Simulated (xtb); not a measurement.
# C2H6AsCu (Cu(AsH3)(vinyl)) at GFN1-xTB

Aim: the electronic atomisation energy of C2H6AsCu (Cu(AsH3)(vinyl)) at GFN1-xTB, from 5 runs. 

The results are computed with xtb 6.7.1.

11 further runs of the same task are left out: 11 set aside as unsound or not needed.

### 1 The system as given

C2H6AsCu: 10 atoms, total charge 0, spin state singlet. SMILES: `C=[CH][Cu]<-[AsH3]`. Geometry: a GFN2-xTB relaxation, a rough one for these elements and not checked as a minimum. This is one conformer, not always the lowest.

Bond lengths: Cu1–As2 2.368 Å, Cu1–C6 1.950 Å, C6–C7 1.331 Å, As2–H3 1.482 Å, As2–H4 1.483 Å, As2–H5 1.482 Å, C6–H8 1.099 Å, C7–H9 1.083 Å, C7–H10 1.085 Å. Some angles: As2–Cu1–C6 176.9°, Cu1–C6–C7 128.8°, Cu1–As2–H3 121.6°, Cu1–As2–H4 126.1°, Cu1–As2–H5 122.1°, Cu1–C6–H8 119.2°, C7–C6–H8 112.1°, C6–C7–H9 122.5°, C6–C7–H10 123.3°, H3–As2–H4 92.8°.

### 2 Energy and gradient at GFN1-xTB

File start.xyz:

```xyz
10

Cu    -0.11310    -0.37449     0.14224
As    -0.11484    -0.37595     2.51073
H      1.12441    -0.13771     3.28804
H     -0.53281    -1.49904     3.38453
H     -0.88396     0.61674     3.29738
C     -0.07160    -0.27690    -1.80515
C      0.21527     0.76592    -2.58160
H     -0.30855    -1.17543    -2.39159
H      0.47341     1.73687    -2.17851
H      0.21177     0.71999    -3.66607
```

Run with:

```
xtb start.xyz --json -c 0 --grad --gfn1 > out.txt 2> xtb.err
```

What it wrote:

```text
* xtb version 6.7.1
[...]
          :  # basis functions                  40          :
[...]
          :  # electrons                        30          :
[...]
          :  Hamiltonian                  GFN1-xTB          :
[...]
          :  net charge                          0          :
          :  unpaired electrons                  0          :
[...]
   *** convergence criteria satisfied after 11 iterations ***
[...]
         ::                     SUMMARY                     ::
         :::::::::::::::::::::::::::::::::::::::::::::::::::::
         :: total energy             -14.260079277402 Eh    ::
         :: gradient norm              0.020864224901 Eh/a0 ::
         :: HOMO-LUMO gap              2.933707759079 eV    ::
         ::.................................................::
         :: SCC energy               -14.380490116613 Eh    ::
         :: -> electrostatic           0.014125795798 Eh    ::
         :: repulsion energy           0.123485163387 Eh    ::
         :: dispersion energy         -0.003074324175 Eh    ::
         :: halogen bond corr.         0.000000000000 Eh    ::
         :: add. restraining           0.000000000000 Eh    ::
         :: total charge               0.000000000000 e     ::
         :::::::::::::::::::::::::::::::::::::::::::::::::::::
[...]
        15        2.0000           -0.3770382             -10.2597 (HOMO)
        16                         -0.2692265              -7.3260 (LUMO)
[...]
          | TOTAL ENERGY              -14.260079277402 Eh   |
          | GRADIENT NORM               0.020864224901 Eh/α |
          | HOMO-LUMO GAP               2.933707759079 eV   |
           -------------------------------------------------
[...]
```

Standard error:

```text
normal termination of xtb
```

Wall time 0.081 s (1 thread of Intel Xeon Platinum 8175M at 2.50GHz (Skylake/Cascade Lake), shared host).

### 3 The As atom: a single-point energy at GFN1-xTB

File coord:

```
$coord
      0.000000000000      0.000000000000      0.000000000000  as
$end
```

Run the same way, it converges to -2.19940 Eh (log not shown).

### 4 The C atom: the energy at GFN1-xTB

File xcontrol:

```
$chrg 0
$spin 2
$end
```

File start.xyz:

```xyz
1
start
C      0.000000     0.000000     0.000000
```

Run the same way, it converges to -1.73932 Eh (log not shown).

### 5 The Cu atom: the energy at GFN1-xTB

File start.xyz:

```xyz
1

Cu     0.00000000     0.00000000     0.00000000
```

Run the same way, it converges to -4.39089 Eh (log not shown).

### 6 The H atom: a single-point energy at GFN1-xTB

File .CHRG:

```
0
```

File .UHF:

```
1
```

File input.xyz:

```xyz
1

H      0.00000     0.00000     0.00000
```

Run the same way, it converges to -0.40143 Eh (log not shown).

### 7 Outcome

At GFN1-xTB:

```
                            quantity         value
              molecule: total energy  -14.26008 Eh
             molecule: dipole moment        6.42 D
               molecule: HOMO energy     -10.26 eV
               molecule: LUMO energy      -7.33 eV
             molecule: HOMO–LUMO gap       2.93 eV
         molecule: dispersion energy  -8.07 kJ/mol
  molecule: largest force on an atom    0.635 eV/Å
               As atom: total energy   -2.19940 Eh
              As atom: dipole moment        0.00 D
As atom: HOMO energy (partly filled)      -8.27 eV
                As atom: LUMO energy      -1.25 eV
                C atom: total energy   -1.73932 Eh
               C atom: dipole moment        0.00 D
 C atom: HOMO energy (partly filled)     -10.05 eV
                 C atom: LUMO energy     -10.05 eV
               Cu atom: total energy   -4.39089 Eh
              Cu atom: dipole moment        0.00 D
Cu atom: HOMO energy (partly filled)      -8.86 eV
                Cu atom: LUMO energy      -4.91 eV
                H atom: total energy   -0.40143 Eh
               H atom: dipole moment        0.00 D
 H atom: HOMO energy (partly filled)     -10.92 eV
       electronic atomisation energy     48.506 eV
```

The method runs without spin polarisation, so open shells lack the exchange term that lowers high spin: such energies come out too high. The largest force (molecule) is 0.63 eV/Å: the shape isn't a stationary point for this species at this level. Taking the molecule apart into free atoms costs 48.51 eV (1119 kcal/mol), before zero-point energy and without spin-orbit coupling. Tight-binding and semi-empirical models aren't fitted to free atoms, so this value can be far from the true one.
